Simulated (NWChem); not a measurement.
C3H6Si; SMILES C(#CC)[SiH3]

Computed with NWChem. Structure relaxed at the PBE0/def2-SVP level. Total energies compare along this basis series because the functional is fixed.

```
level            basis functions  energy (Ha)  highest occupied level (eV)  orbital gap (eV)  dipole (D)  relative time
---------------  ---------------  -----------  ---------------------------  ----------------  ----------  -------------
PBE/pcseg-1                   90    -407.0117                        -6.47              5.82        1.55              5
PBE/aug-pcseg-1              150    -407.0167                        -6.52              5.76        1.63             20
PBE/pcseg-2                  208    -407.1059                        -6.52              5.74        1.66             10
PBE/STO-3G                    30    -402.2587                        -4.08              7.69        0.30              1
PBE/def2-SVP                  90    -406.8645                        -6.40              5.82        1.62              3
```

Times are rough ratios from one shared machine.
